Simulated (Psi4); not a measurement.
# wB97M-V/def2-SVPD run of GeH2SO (SMILES [OH][Ge][SH])

Aim: the vertical ionisation energy of GeH2SO at wB97M-V/def2-SVPD, from 2 runs. 

Program for the calculation: Psi4 1.11.

**1. The structure to begin with**

GeH2SO has 5 atoms, charge 0, and is taken as a singlet. SMILES: `[OH][Ge][SH]`. Geometry: relaxed at PBE0-D4/def2-TZVP. This is one conformer, not always the lowest.

Bond lengths: O1–Ge2 1.782 Å, Ge2–S3 2.260 Å, O1–H4 0.961 Å, S3–H5 1.343 Å. Angles: O1–Ge2–S3 97.9°, Ge2–O1–H4 117.4°, Ge2–S3–H5 93.6°.

**2. The energy at wB97M-V/def2-SVPD**

Contents of input.dat:

```
memory 1600 MB

molecule geom {
  O
  Ge 1 1.782383
  S 2 2.26009 1 97.87958
  H 1 0.961482 2 117.3808 3 0.02436
  H 3 1.342896 2 93.56242 1 -179.97957
  symmetry c1
  no_reorient
  no_com
}

set {
  puream               true
  e_convergence        1e-09
  d_convergence        1e-08
  scf_type             pk
  dft_radial_points    99
  dft_spherical_points 590
}

energy("wb97m-v/def2-SVPD")
print_variables()
```

On the command line:

```console
$ psi4 -n 1 input.dat output.dat
```

output.dat, cut to the lines that bear on the results:

```text
[...]
  Running in c1 symmetry.
[...]
  Nuclear repulsion =  246.184732311495708
[...]
  Multiplicity = 1
[...]
  Nalpha       = 29
  Nbeta        = 29
[...]
    Number of basis functions: 104
[...]
   @RKS iter   1: -2549.78813285477099   -2.71252e+00   2.25361e-02 DIIS/ADIIS
[...]
   @RKS iter  13: -2551.08961368359769   -5.91172e-12   4.74259e-09 DIIS
[...]
    Orbital Energies [Eh]
    ---------------------
    Doubly Occupied:
       1A   -399.334111     2A    -89.174478     3A    -50.080449
       4A    -44.500194     5A    -44.498918     6A    -44.497781
       7A    -19.363256     8A     -8.124713     9A     -6.428688
      10A     -6.039812    11A     -6.036460    12A     -6.033822
      13A     -4.568855    14A     -4.564911    15A     -4.560671
      16A     -1.363850    17A     -1.360692    18A     -1.359385
      19A     -1.357329    20A     -1.354021    21A     -1.111109
      22A     -0.850632    23A     -0.662290    24A     -0.559267
      25A     -0.490937    26A     -0.458498    27A     -0.445820
      28A     -0.368832    29A     -0.350510
[...]
  @RKS Final Energy: -2551.08961368359769
   => Energetics <=
    Nuclear Repulsion Energy =            246.1847323114957078
    One-Electron Energy =               -4039.3566154798804746
    Two-Electron Energy =                1331.3135199499656665
    DFT Exchange-Correlation Energy =     -89.4715402458570281
    Empirical Dispersion Energy =           0.0000000000000000
    VV10 Nonlocal Energy =                  0.2402897806781455
    Total Energy =                      -2551.0896136835976904
[...]
 Multipole Moments:
 ------------------------------------------------------------------------------------
     Multipole            Electronic (a.u.)      Nuclear  (a.u.)        Total (a.u.)
 ------------------------------------------------------------------------------------
 L = 1.  Multiply by 2.5417464519 to convert [e a0] to [Debye]
 Dipole X            :          0.0005372           -0.0008394           -0.0003022
 Dipole Y            :          7.3303021           -7.3593353           -0.0290332
 Dipole Z            :          2.0716440           -1.6962512            0.3753928
 Magnitude           :                                                    0.3765140
[...]
```

Wall time 2.4 min (1 thread of Intel Xeon Platinum 8259CL at 2.50GHz (Skylake/Cascade Lake), shared host); peak memory 0.82 GiB.

**3. The doublet cation, same level**

Contents of geh2os.json:

```json
{
  "schema_name": "qcschema_input",
  "schema_version": 1,
  "molecule": {
    "schema_name": "qcschema_molecule",
    "schema_version": 2,
    "symbols": ["O", "Ge", "S", "H", "H"],
    "geometry": [-2.54357136, -1.89218277, 0.7555125, -1.69584022, 1.18844876, -0.31029303, 2.5384691, 0.63589284, -0.3898505, -1.19525177, -3.0711829, 1.06089225, 2.99086954, 2.99975125, -1.19449588],
    "molecular_charge": 1,
    "molecular_multiplicity": 2,
    "fix_symmetry": "c1",
    "fix_com": true,
    "fix_orientation": true
  },
  "driver": "energy",
  "model": {
    "method": "wb97m-v",
    "basis": "def2-SVPD"
  },
  "keywords": {
    "reference": "uks",
    "puream": true,
    "e_convergence": 1e-09,
    "d_convergence": 1e-08,
    "scf_type": "pk",
    "dft_radial_points": 99,
    "dft_spherical_points": 590,
    "maxiter": 200
  }
}
```

On the command line:

```console
$ psi4 --qcschema geh2os.json -n 1 --memory 1600MB
```

stdout, cut to the lines that bear on the results:

```text
[...]
  Running in c1 symmetry.
[...]
  Nuclear repulsion =  246.184723842253021
[...]
  Multiplicity = 2
[...]
  Nalpha       = 29
  Nbeta        = 28
[...]
    Number of basis functions: 104
[...]
   @UKS iter   1: -2549.41639917766270   -2.34079e+00   2.24377e-02 ADIIS/DIIS
[...]
   @UKS iter  20: -2550.71701648855333   -7.73070e-12   9.27351e-09 DIIS
[...]
   @S^2 Observed:                7.542214807E-01
[...]
    Orbital Energies [Eh]
    ---------------------
    Alpha Occupied:
       1A   -399.554860     2A    -89.495595     3A    -50.301575
       4A    -44.721021     5A    -44.720457     6A    -44.718433
       7A    -19.573514     8A     -8.444333     9A     -6.649998
      10A     -6.367214    11A     -6.355494    12A     -6.351301
      13A     -4.789309    14A     -4.787729    15A     -4.780811
      16A     -1.583867    17A     -1.582733    18A     -1.581805
      19A     -1.577158    20A     -1.575717    21A     -1.317271
      22A     -1.155075    23A     -0.877238    24A     -0.806544
      25A     -0.757913    26A     -0.699128    27A     -0.664310
      28A     -0.653101    29A     -0.582430
    Alpha Virtual:
[...]
  @UKS Final Energy: -2550.71701648855333
   => Energetics <=
    Nuclear Repulsion Energy =            246.1847238422530211
    One-Electron Energy =               -4025.2500528471236976
    Two-Electron Energy =                1317.4504038358788875
    DFT Exchange-Correlation Energy =     -89.3400725436610799
    Empirical Dispersion Energy =           0.0000000000000000
    VV10 Nonlocal Energy =                  0.2379812240991899
    Total Energy =                      -2550.7170164885537815
[...]
 Multipole Moments:
 ------------------------------------------------------------------------------------
     Multipole            Electronic (a.u.)      Nuclear  (a.u.)        Total (a.u.)
 ------------------------------------------------------------------------------------
 L = 1.  Multiply by 2.5417464519 to convert [e a0] to [Debye]
 Dipole X            :         33.2823785          -32.2043345            1.0780439
 Dipole Y            :        -31.9507828           32.9957519            1.0449692
 Dipole Z            :          9.8224615          -10.2564886           -0.4340271
 Magnitude           :                                                    1.5628560
[...]
```

The result, in JSON:

```text
{
 "driver": "energy",
 "model": {
  "method": "wb97m-v",
  "basis": "def2-SVPD"
 },
 "success": true,
 "return_result": -2550.7170164885533,
 "properties": {
  "calcinfo_nbasis": 104,
  "calcinfo_nmo": 104,
  "calcinfo_nalpha": 29,
  "calcinfo_nbeta": 28,
  "calcinfo_natom": 5,
  "nuclear_repulsion_energy": 246.18472384225302,
  "return_energy": -2550.7170164885533,
  "scf_one_electron_energy": -4025.2500528471237,
  "scf_two_electron_energy": 1317.450403835879,
  "scf_vv10_energy": 0.23798122409918993,
  "scf_xc_energy": -89.34007254366108,
  "scf_dipole_moment": [1.078043932498737, 1.044969161499374, -0.43402710929701627],
  "scf_total_energy": -2550.7170164885533,
  "scf_iterations": 20
 }
}
```

Run time: 3.8 min. Hardware: 1 thread of Intel Xeon Platinum 8259CL at 2.50GHz (Skylake/Cascade Lake), shared host; peak memory 0.82 GiB.

**4. Outcome**

At wB97M-V/def2-SVPD:

| quantity | value |
| --- | --- |
| singlet GeH2SO: total energy | -2551.08961 Eh |
| singlet GeH2SO: dipole moment | 0.96 D |
| singlet GeH2SO: HOMO energy | -9.54 eV |
| singlet GeH2SO: LUMO energy | -0.17 eV |
| singlet GeH2SO: HOMO–LUMO gap | 9.37 eV |
| doublet cation: total energy | -2550.71702 Eh |
| doublet cation: HOMO energy (highest over α and β) | -15.72 eV |
| doublet cation: LUMO energy (lowest over α and β) | -10.23 eV |
| doublet cation: ⟨S²⟩ | 0.754 |
| vertical ionisation energy (to the doublet cation) | 10.139 eV |

What this shows: The vertical ionisation energy comes to 10.14 eV (978 kJ/mol). The negative HOMO energy of the first species, 9.54 eV, lies 0.60 eV below that difference.
